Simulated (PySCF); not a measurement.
# C₄H₆F₂O: core binding energies at several levels of theory

Aim: compute the core binding energies of C₄H₆F₂O (`FC(F)[C@@H]1CCO1`) at several levels, and see how far they spread and what each costs.

Computed with PySCF 2.14.0, with density-fitted response routines of our own, on a single molecule in the gas phase. Atoms are numbered from 0 throughout.

## Step 1: Starting geometry

13 atoms, charge 0, multiplicity 1; geometry from: GFN2-xTB. The atoms were then displaced at random by about 0.01 Å, so the start is not that level's minimum.

Bonds of the start (Å): F0–C1 1.38, C1–F2 1.34, C1–C3 1.50, C3–C4 1.54, C4–C5 1.52, C5–O6 1.44, O6–C3 1.44, C1–H7 1.10, C3–H8 1.09, C4–H9 1.10, C4–H10 1.09, C5–H11 1.10, C5–H12 1.12.

## Step 2: Optimising the geometry at PBE0-D3(BJ)/def2-SVP

Job settings and geometry (Å):

```
{"job": {"xc": "PBE0", "basis": "def2-SVP", "d3": "d3bj", "grid": 1, "shake": 0.01, "kind": "geom"}, "charge": 0, "multiplicity": 1}
F      1.601070    -1.390090    -0.037340
C      1.468290    -0.208770    -0.730210
F      2.526590     0.541890    -0.381310
C      0.208630     0.540040    -0.407250
C     -0.424670     0.302650     0.979000
C     -1.560910    -0.380480     0.228950
O     -0.936870    -0.076130    -1.030200
H      1.563680    -0.429940    -1.806130
H      0.305030     1.586770    -0.695220
H     -0.705090     1.215360     1.523650
H      0.156300    -0.335450     1.648710
H     -1.623000    -1.463890     0.387860
H     -2.573230     0.081150     0.309170
```

Command:

```console
$ OMP_NUM_THREADS=1 python probes_run.py task.json out
```

The driver reads the jobs from task.json and runs them one after another.

The program printed:

```text
step   0  E = -430.13538653  max force = 0.031158
step   1  E = -430.13851483  max force = 0.007612
step   2  E = -430.13897733  max force = 0.002224
step   3  E = -430.13904787  max force = 0.001056
step   4  E = -430.13907573  max force = 0.000743
step   5  E = -430.13909865  max force = 0.000711
step   6  E = -430.13911649  max force = 0.000822
step   7  E = -430.13912414  max force = 0.000560
step   8  E = -430.13912709  max force = 0.000165
optimisation converged
```

Run time: 62 s. Hardware: 1 thread of Arm Neoverse V1, shared host; peak memory 0.51 GiB.

The steps of the relaxation:

```
step  energy from step 0 (eV)  largest force component (eV/Å)
   0                   0.0000                          1.6022
   1                  -0.0851                          0.3914
   2                  -0.0977                          0.1144
   3                  -0.0996                          0.0543
   4                  -0.1004                          0.0382
   5                  -0.1010                          0.0366
   6                  -0.1015                          0.0423
   7                  -0.1017                          0.0288
   8                  -0.1018                          0.0085
```

Close pairs (by a distance rule), those that changed most:

```
  bond  before (Å)  after (Å)  change (Å)
 F0–C1       1.376      1.352      -0.024
 C3–O6       1.442      1.419      -0.023
 C3–H8       1.090      1.105      +0.015
C5–H12       1.115      1.103      -0.012
 C1–C3       1.501      1.512      +0.012
 C4–C5       1.523      1.533      +0.010
 C3–C4       1.542      1.533      -0.010
 C1–F2       1.344      1.352      +0.009
```

The final coordinates are the input of the step that follows.

```
                         at the end point                value
  point group (found at 0.08 Å tolerance)                   C1
rotational constants (GHz, main isotopes)  5.147, 1.996, 1.879
                        dipole moment (D)                 1.54
```

## Step 3: Core holes by ΔSCF: SCAN, X2C

Job settings and geometry (Å):

```
{"job": {"kind": "xps"}, "charge": 0, "multiplicity": 1}
F      1.615316    -1.074056    -0.590628
C      1.348104     0.213816    -0.902108
F      2.306095     0.985010    -0.339668
C     -0.002879     0.617333    -0.355793
C     -0.323167     0.119711     1.058270
C     -1.352485    -0.757096     0.336083
O     -1.037370    -0.167354    -0.929345
H      1.395066     0.319311    -2.000468
H     -0.135066     1.699520    -0.537560
H     -0.743705     0.884384     1.723068
H      0.492500    -0.408603     1.568007
H     -1.139795    -1.839455     0.349728
H     -2.407796    -0.596282     0.614077
```

Method: delta-SCF UKS SCAN, pcX-2 on the ionised atom, pcseg-1 elsewhere, spin-free X2C.

The program printed:

```text
ground state, core basis on atom 0 (F), 159 functions
  cycle   1  E = -430.89696918  |g| = 8.37e-01
  cycle   2  E = -430.64251404  |g| = 1.49e+00
  cycle   3  E = -431.01048342  |g| = 1.28e-01
  cycle   4  E = -431.01306338  |g| = 7.00e-02
  cycle   5  E = -431.01396122  |g| = 1.57e-02
  cycle   6  E = -431.01399967  |g| = 6.91e-03
  cycle   7  E = -431.01400923  |g| = 9.58e-04
  cycle   8  E = -431.01400960  |g| = 4.05e-04
  E(ground) = -431.02082190 Eh
hole in F 1s of atom 0
  cycle   1  E = -404.64621622  |g| = 2.58e+00
  cycle   2  E = -403.70787526  |g| = 2.50e+00
  cycle   3  E = -405.15963629  |g| = 9.25e-01
  cycle   4  E = -405.45915126  |g| = 4.46e-01
  cycle   5  E = -405.51926069  |g| = 1.64e-01
  cycle   6  E = -405.52858725  |g| = 4.87e-02
  cycle   7  E = -405.52950585  |g| = 1.52e-02
  cycle   8  E = -405.52957289  |g| = 5.23e-03
  cycle   9  E = -405.52958132  |g| = 1.81e-03
  cycle  10  E = -405.52958321  |g| = 4.07e-04
  E(ion) = -405.54303792 Eh   <S^2> = 0.7571   hole on atom = 1.000   binding energy = 693.286 eV
ground state, core basis on atom 1 (C), 159 functions
  cycle   1  E = -430.97656463  |g| = 1.01e-01
  cycle   2  E = -430.97441026  |g| = 1.44e-01
  cycle   3  E = -430.97757564  |g| = 1.90e-02
  cycle   4  E = -430.97762646  |g| = 7.47e-03
  cycle   5  E = -430.97763734  |g| = 1.59e-03
  cycle   6  E = -430.97763751  |g| = 3.58e-04
  E(ground) = -430.98218814 Eh
hole in C 1s of atom 1
  cycle   1  E = -419.57127156  |g| = 1.50e+00
  cycle   2  E = -412.51684347  |g| = 3.55e+00
  cycle   3  E = -419.54378598  |g| = 1.18e+00
  cycle   4  E = -420.00252936  |g| = 5.40e-01
  cycle   5  E = -420.10115529  |g| = 1.76e-01
  cycle   6  E = -420.10932087  |g| = 8.48e-02
  cycle   7  E = -420.11213388  |g| = 2.36e-02
  cycle   8  E = -420.11228297  |g| = 1.12e-02
  cycle   9  E = -420.11233195  |g| = 2.38e-03
  cycle  10  E = -420.11233439  |g| = 1.85e-03
  cycle  11  E = -420.11233683  |g| = 7.29e-04
  cycle  12  E = -420.11233609  |g| = 3.41e-04
  E(ion) = -420.11871259 Eh   <S^2> = 0.7709   hole on atom = 1.000   binding energy = 295.610 eV
ground state, core basis on atom 2 (F), 159 functions
  cycle   1  E = -431.01374224  |g| = 1.18e-01
  cycle   2  E = -431.01338800  |g| = 6.41e-02
  cycle   3  E = -431.01338607  |g| = 6.47e-02
  cycle   4  E = -431.01394537  |g| = 5.39e-03
  cycle   5  E = -431.01395149  |g| = 8.90e-04
  cycle   6  E = -431.01395359  |g| = 3.49e-04
  E(ground) = -431.02122370 Eh
hole in F 1s of atom 2
  cycle   1  E = -404.64301557  |g| = 2.58e+00
  cycle   2  E = -403.04769637  |g| = 2.66e+00
  cycle   3  E = -404.81315664  |g| = 1.27e+00
  cycle   4  E = -405.47876128  |g| = 3.80e-01
  cycle   5  E = -405.51012270  |g| = 2.12e-01
  cycle   6  E = -405.52592459  |g| = 5.39e-02
  cycle   7  E = -405.52709855  |g| = 1.08e-02
  cycle   8  E = -405.52713837  |g| = 4.97e-03
  cycle   9  E = -405.52714579  |g| = 2.09e-03
  cycle  10  E = -405.52714659  |g| = 4.35e-04
  E(ion) = -405.54057617 Eh   <S^2> = 0.7571   hole on atom = 1.000   binding energy = 693.364 eV
ground state, core basis on atom 3 (C), 159 functions
  cycle   1  E = -430.97365991  |g| = 9.19e-02
  cycle   2  E = -430.97213369  |g| = 1.22e-01
  cycle   3  E = -430.97439454  |g| = 2.14e-02
  cycle   4  E = -430.97446050  |g| = 7.10e-03
  cycle   5  E = -430.97446899  |g| = 1.42e-03
  cycle   6  E = -430.97447133  |g| = 4.27e-04
  E(ground) = -430.97951402 Eh
hole in C 1s of atom 3
  cycle   1  E = -419.65813909  |g| = 1.52e+00
  cycle   2  E = -418.51052286  |g| = 2.19e+00
  cycle   3  E = -420.13324515  |g| = 4.86e-01
  cycle   4  E = -420.18191774  |g| = 3.23e-01
  cycle   5  E = -420.21762889  |g| = 6.75e-02
  cycle   6  E = -420.21915425  |g| = 2.76e-02
  cycle   7  E = -420.21940896  |g| = 1.12e-02
  cycle   8  E = -420.21946661  |g| = 4.53e-03
  cycle   9  E = -420.21948307  |g| = 2.41e-03
  cycle  10  E = -420.21948956  |g| = 1.31e-03
  cycle  11  E = -420.21948964  |g| = 7.31e-04
  cycle  12  E = -420.21949057  |g| = 2.60e-04
  E(ion) = -420.22453401 Eh   <S^2> = 0.7780   hole on atom = 1.000   binding energy = 292.658 eV
ground state, core basis on atom 4 (C), 159 functions
  cycle   1  E = -430.97079276  |g| = 5.86e-02
  cycle   2  E = -430.97075213  |g| = 2.36e-02
  cycle   3  E = -430.97076756  |g| = 2.24e-02
  cycle   4  E = -430.97087670  |g| = 3.59e-03
  cycle   5  E = -430.97087748  |g| = 5.69e-04
  cycle   6  E = -430.97087703  |g| = 1.61e-04
  E(ground) = -430.97613502 Eh
hole in C 1s of atom 4
  cycle   1  E = -419.70714508  |g| = 1.51e+00
  cycle   2  E = -418.98030838  |g| = 1.88e+00
  cycle   3  E = -420.21828546  |g| = 3.59e-01
  cycle   4  E = -420.25423169  |g| = 2.00e-01
  cycle   5  E = -420.26757362  |g| = 6.66e-02
  cycle   6  E = -420.26911776  |g| = 1.39e-02
  cycle   7  E = -420.26919304  |g| = 6.94e-03
  cycle   8  E = -420.26921256  |g| = 3.21e-03
  cycle   9  E = -420.26921747  |g| = 1.42e-03
  cycle  10  E = -420.26922014  |g| = 6.34e-04
  cycle  11  E = -420.26921992  |g| = 2.12e-04
  E(ion) = -420.27354533 Eh   <S^2> = 0.7699   hole on atom = 1.000   binding energy = 291.232 eV
ground state, core basis on atom 5 (C), 159 functions
  cycle   1  E = -430.97282544  |g| = 5.85e-02
  cycle   2  E = -430.97278956  |g| = 2.24e-02
  cycle   3  E = -430.97280599  |g| = 2.07e-02
  cycle   4  E = -430.97291561  |g| = 1.87e-03
  cycle   5  E = -430.97291318  |g| = 7.31e-04
  cycle   6  E = -430.97291538  |g| = 6.73e-05
  E(ground) = -430.97787646 Eh
hole in C 1s of atom 5
  cycle   1  E = -419.67024715  |g| = 1.50e+00
  cycle   2  E = -417.73333393  |g| = 2.38e+00
  cycle   3  E = -420.05502899  |g| = 6.50e-01
  cycle   4  E = -420.16148669  |g| = 4.29e-01
  cycle   5  E = -420.22052110  |g| = 1.35e-01
  cycle   6  E = -420.22672417  |g| = 3.78e-02
  cycle   7  E = -420.22726917  |g| = 1.30e-02
  cycle   8  E = -420.22734952  |g| = 8.35e-03
  cycle   9  E = -420.22739451  |g| = 3.57e-03
  cycle  10  E = -420.22741124  |g| = 1.64e-03
  cycle  11  E = -420.22741389  |g| = 7.25e-04
  cycle  12  E = -420.22741375  |g| = 2.44e-04
  E(ion) = -420.23142878 Eh   <S^2> = 0.7783   hole on atom = 1.000   binding energy = 292.426 eV
ground state, core basis on atom 6 (O), 159 functions
  cycle   1  E = -430.99978183  |g| = 9.38e-02
  cycle   2  E = -430.99956772  |g| = 4.32e-02
  cycle   3  E = -430.99934885  |g| = 5.65e-02
  cycle   4  E = -430.99989929  |g| = 4.25e-03
  cycle   5  E = -430.99990332  |g| = 6.99e-04
  cycle   6  E = -430.99990484  |g| = 1.51e-04
  E(ground) = -431.00336658 Eh
hole in O 1s of atom 6
  cycle   1  E = -410.38737933  |g| = 2.23e+00
  cycle   2  E = -409.71452884  |g| = 2.34e+00
  cycle   3  E = -411.12444915  |g| = 5.19e-01
  cycle   4  E = -411.17596870  |g| = 3.19e-01
  cycle   5  E = -411.20781417  |g| = 8.99e-02
  cycle   6  E = -411.21027737  |g| = 2.16e-02
  cycle   7  E = -411.21045170  |g| = 7.96e-03
  cycle   8  E = -411.21047305  |g| = 3.52e-03
  cycle   9  E = -411.21047673  |g| = 1.12e-03
  cycle  10  E = -411.21047703  |g| = 3.76e-04
  E(ion) = -411.21488330 Eh   <S^2> = 0.7636   hole on atom = 1.000   binding energy = 538.472 eV
```

Run time: 64 s. Hardware: 1 thread of Arm Neoverse V1, shared host; peak memory 0.66 GiB.

The holes in one table. −ε is the ground-state orbital energy:

```
     hole  stands for              environment  ΔSCF (eV)  −ε (eV)   ⟨S²⟩
F1s on F0          F0  fluorine of a CF2 group     693.29    667.1  0.757
C1s on C1          C1     sp3 CH bonded to 2 F     295.61    278.0  0.771
F1s on F2          F2  fluorine of a CF2 group     693.36    667.2  0.757
C1s on C3          C3       sp3 CH bonded to O     292.66    275.6  0.778
C1s on C4          C4        sp3 CH2 in a ring     291.23    274.2  0.770
C1s on C5          C5      sp3 CH2 bonded to O     292.43    275.2  0.778
O1s on O6          O6             ether oxygen     538.47    516.9  0.764
```

## Step 4: Core-electron binding energies: B3LYP, X2C

Same as in step 3 but for these lines:

```diff
@@ -1,2 +1,2 @@
-{"job": {"kind": "xps"}, "charge": 0, "multiplicity": 1}
+{"job": {"kind": "xps", "xc": "B3LYP"}, "charge": 0, "multiplicity": 1}
 F      1.615316    -1.074056    -0.590628
```

Method: delta-SCF UKS B3LYP, pcX-2 on the ionised atom, pcseg-1 elsewhere, spin-free X2C.

The program printed:

```text
ground state, core basis on atom 0 (F), 159 functions
  cycle   1  E = -431.04210287  |g| = 8.59e-01
  cycle   2  E = -430.83697352  |g| = 1.41e+00
  cycle   3  E = -431.16696161  |g| = 8.83e-02
  cycle   4  E = -431.16795524  |g| = 5.52e-02
  cycle   5  E = -431.16850791  |g| = 9.84e-03
  cycle   6  E = -431.16852190  |g| = 3.98e-03
  cycle   7  E = -431.16852666  |g| = 2.57e-04
  E(ground) = -431.16855174 Eh
hole in F 1s of atom 0
  cycle   1  E = -404.81046260  |g| = 2.60e+00
  cycle   2  E = -404.69411648  |g| = 2.19e+00
  cycle   3  E = -405.64552995  |g| = 4.21e-01
  cycle   4  E = -405.66770412  |g| = 3.21e-01
  cycle   5  E = -405.70224821  |g| = 3.92e-02
  cycle   6  E = -405.70267989  |g| = 1.65e-02
  cycle   7  E = -405.70279894  |g| = 1.97e-03
  cycle   8  E = -405.70280047  |g| = 6.49e-04
  cycle   9  E = -405.70280002  |g| = 2.02e-04
  E(ion) = -405.70245500 Eh   <S^2> = 0.7548   hole on atom = 1.000   binding energy = 692.968 eV
ground state, core basis on atom 1 (C), 159 functions
  cycle   1  E = -431.12528441  |g| = 7.81e-02
  cycle   2  E = -431.12432856  |g| = 1.03e-01
  cycle   3  E = -431.12598101  |g| = 9.98e-03
  cycle   4  E = -431.12599419  |g| = 3.79e-03
  cycle   5  E = -431.12599874  |g| = 6.09e-04
  cycle   6  E = -431.12599743  |g| = 1.61e-04
  E(ground) = -431.12589980 Eh
hole in C 1s of atom 1
  cycle   1  E = -419.72364047  |g| = 1.51e+00
  cycle   2  E = -416.60793252  |g| = 2.78e+00
  cycle   3  E = -420.02685003  |g| = 7.31e-01
  cycle   4  E = -420.20126919  |g| = 3.99e-01
  cycle   5  E = -420.25401606  |g| = 1.14e-01
  cycle   6  E = -420.25790360  |g| = 4.63e-02
  cycle   7  E = -420.25881048  |g| = 8.75e-03
  cycle   8  E = -420.25883197  |g| = 4.46e-03
  cycle   9  E = -420.25884115  |g| = 1.11e-03
  cycle  10  E = -420.25884118  |g| = 7.52e-04
  cycle  11  E = -420.25884186  |g| = 3.18e-04
  E(ion) = -420.25867446 Eh   <S^2> = 0.7615   hole on atom = 1.000   binding energy = 295.712 eV
ground state, core basis on atom 2 (F), 159 functions
  cycle   1  E = -431.16864205  |g| = 8.42e-02
  cycle   2  E = -431.16840353  |g| = 5.47e-02
  cycle   3  E = -431.16862057  |g| = 3.81e-02
  cycle   4  E = -431.16881827  |g| = 1.48e-03
  cycle   5  E = -431.16881913  |g| = 7.22e-04
  cycle   6  E = -431.16881927  |g| = 5.37e-05
  E(ground) = -431.16897922 Eh
hole in F 1s of atom 2
  cycle   1  E = -404.80792019  |g| = 2.60e+00
  cycle   2  E = -403.99232068  |g| = 2.50e+00
  cycle   3  E = -405.34488915  |g| = 9.22e-01
  cycle   4  E = -405.63950574  |g| = 4.13e-01
  cycle   5  E = -405.69396168  |g| = 1.23e-01
  cycle   6  E = -405.69911493  |g| = 3.62e-02
  cycle   7  E = -405.69964542  |g| = 7.32e-03
  cycle   8  E = -405.69966400  |g| = 2.75e-03
  cycle   9  E = -405.69966657  |g| = 1.04e-03
  cycle  10  E = -405.69966722  |g| = 2.06e-04
  E(ion) = -405.69972837 Eh   <S^2> = 0.7549   hole on atom = 1.000   binding energy = 693.054 eV
ground state, core basis on atom 3 (C), 159 functions
  cycle   1  E = -431.12186565  |g| = 6.52e-02
  cycle   2  E = -431.12130811  |g| = 7.76e-02
  cycle   3  E = -431.12228607  |g| = 1.23e-02
  cycle   4  E = -431.12230731  |g| = 3.15e-03
  cycle   5  E = -431.12230888  |g| = 5.12e-04
  cycle   6  E = -431.12230934  |g| = 1.86e-04
  E(ground) = -431.12247366 Eh
hole in C 1s of atom 3
  cycle   1  E = -419.81005942  |g| = 1.52e+00
  cycle   2  E = -418.94557015  |g| = 2.04e+00
  cycle   3  E = -420.30669695  |g| = 3.99e-01
  cycle   4  E = -420.34257599  |g| = 2.50e-01
  cycle   5  E = -420.36425416  |g| = 4.13e-02
  cycle   6  E = -420.36489200  |g| = 1.40e-02
  cycle   7  E = -420.36496189  |g| = 3.83e-03
  cycle   8  E = -420.36497057  |g| = 1.65e-03
  cycle   9  E = -420.36497189  |g| = 7.34e-04
  cycle  10  E = -420.36497268  |g| = 2.38e-04
  E(ion) = -420.36514318 Eh   <S^2> = 0.7625   hole on atom = 1.000   binding energy = 292.722 eV
ground state, core basis on atom 4 (C), 159 functions
  cycle   1  E = -431.11952314  |g| = 4.46e-02
  cycle   2  E = -431.11948175  |g| = 2.42e-02
  cycle   3  E = -431.11955493  |g| = 1.59e-02
  cycle   4  E = -431.11960975  |g| = 2.51e-03
  cycle   5  E = -431.11961036  |g| = 2.89e-04
  E(ground) = -431.11959776 Eh
hole in C 1s of atom 4
  cycle   1  E = -419.86016935  |g| = 1.52e+00
  cycle   2  E = -419.30913101  |g| = 1.78e+00
  cycle   3  E = -420.38137770  |g| = 2.87e-01
  cycle   4  E = -420.40712567  |g| = 1.38e-01
  cycle   5  E = -420.41365754  |g| = 3.70e-02
  cycle   6  E = -420.41415905  |g| = 7.86e-03
  cycle   7  E = -420.41418921  |g| = 2.25e-03
  cycle   8  E = -420.41419275  |g| = 1.21e-03
  cycle   9  E = -420.41419321  |g| = 6.08e-04
  cycle  10  E = -420.41419353  |g| = 1.93e-04
  E(ion) = -420.41426815 Eh   <S^2> = 0.7605   hole on atom = 1.000   binding energy = 291.307 eV
ground state, core basis on atom 5 (C), 159 functions
  cycle   1  E = -431.12117213  |g| = 4.48e-02
  cycle   2  E = -431.12112438  |g| = 2.54e-02
  cycle   3  E = -431.12120271  |g| = 1.68e-02
  cycle   4  E = -431.12125928  |g| = 3.50e-03
  cycle   5  E = -431.12126136  |g| = 3.05e-04
  E(ground) = -431.12137216 Eh
hole in C 1s of atom 5
  cycle   1  E = -419.82135276  |g| = 1.51e+00
  cycle   2  E = -419.11587466  |g| = 1.91e+00
  cycle   3  E = -420.31949589  |g| = 3.75e-01
  cycle   4  E = -420.35083498  |g| = 2.40e-01
  cycle   5  E = -420.37167230  |g| = 3.71e-02
  cycle   6  E = -420.37220952  |g| = 1.02e-02
  cycle   7  E = -420.37225544  |g| = 3.58e-03
  cycle   8  E = -420.37226149  |g| = 1.76e-03
  cycle   9  E = -420.37226462  |g| = 8.80e-04
  cycle  10  E = -420.37226554  |g| = 2.40e-04
  E(ion) = -420.37240821 Eh   <S^2> = 0.7628   hole on atom = 1.000   binding energy = 292.494 eV
ground state, core basis on atom 6 (O), 159 functions
  cycle   1  E = -431.14791741  |g| = 6.76e-02
  cycle   2  E = -431.14775401  |g| = 4.07e-02
  cycle   3  E = -431.14782664  |g| = 3.54e-02
  cycle   4  E = -431.14803056  |g| = 2.76e-03
  cycle   5  E = -431.14803318  |g| = 4.67e-04
  E(ground) = -431.14814878 Eh
hole in O 1s of atom 6
  cycle   1  E = -410.55016749  |g| = 2.24e+00
  cycle   2  E = -410.05707210  |g| = 2.27e+00
  cycle   3  E = -411.32383839  |g| = 3.80e-01
  cycle   4  E = -411.35807881  |g| = 1.63e-01
  cycle   5  E = -411.36634572  |g| = 5.19e-02
  cycle   6  E = -411.36715621  |g| = 1.01e-02
  cycle   7  E = -411.36719921  |g| = 2.48e-03
  cycle   8  E = -411.36720217  |g| = 9.45e-04
  cycle   9  E = -411.36720215  |g| = 4.78e-04
  E(ion) = -411.36731670 Eh   <S^2> = 0.7579   hole on atom = 1.000   binding energy = 538.264 eV
```

Wall time 73 s (1 thread of Arm Neoverse V1, shared host); peak memory 0.71 GiB.

The holes in one table. −ε is the ground-state orbital energy:

```
     hole  stands for              environment  ΔSCF (eV)  −ε (eV)   ⟨S²⟩
F1s on F0          F0  fluorine of a CF2 group     692.97    672.5  0.755
C1s on C1          C1     sp3 CH bonded to 2 F     295.71    281.4  0.761
F1s on F2          F2  fluorine of a CF2 group     693.05    672.6  0.755
C1s on C3          C3       sp3 CH bonded to O     292.72    278.9  0.762
C1s on C4          C4        sp3 CH2 in a ring     291.31    277.5  0.760
C1s on C5          C5      sp3 CH2 bonded to O     292.49    278.6  0.763
O1s on O6          O6             ether oxygen     538.26    521.1  0.758
```

[end of part 1 of 4]
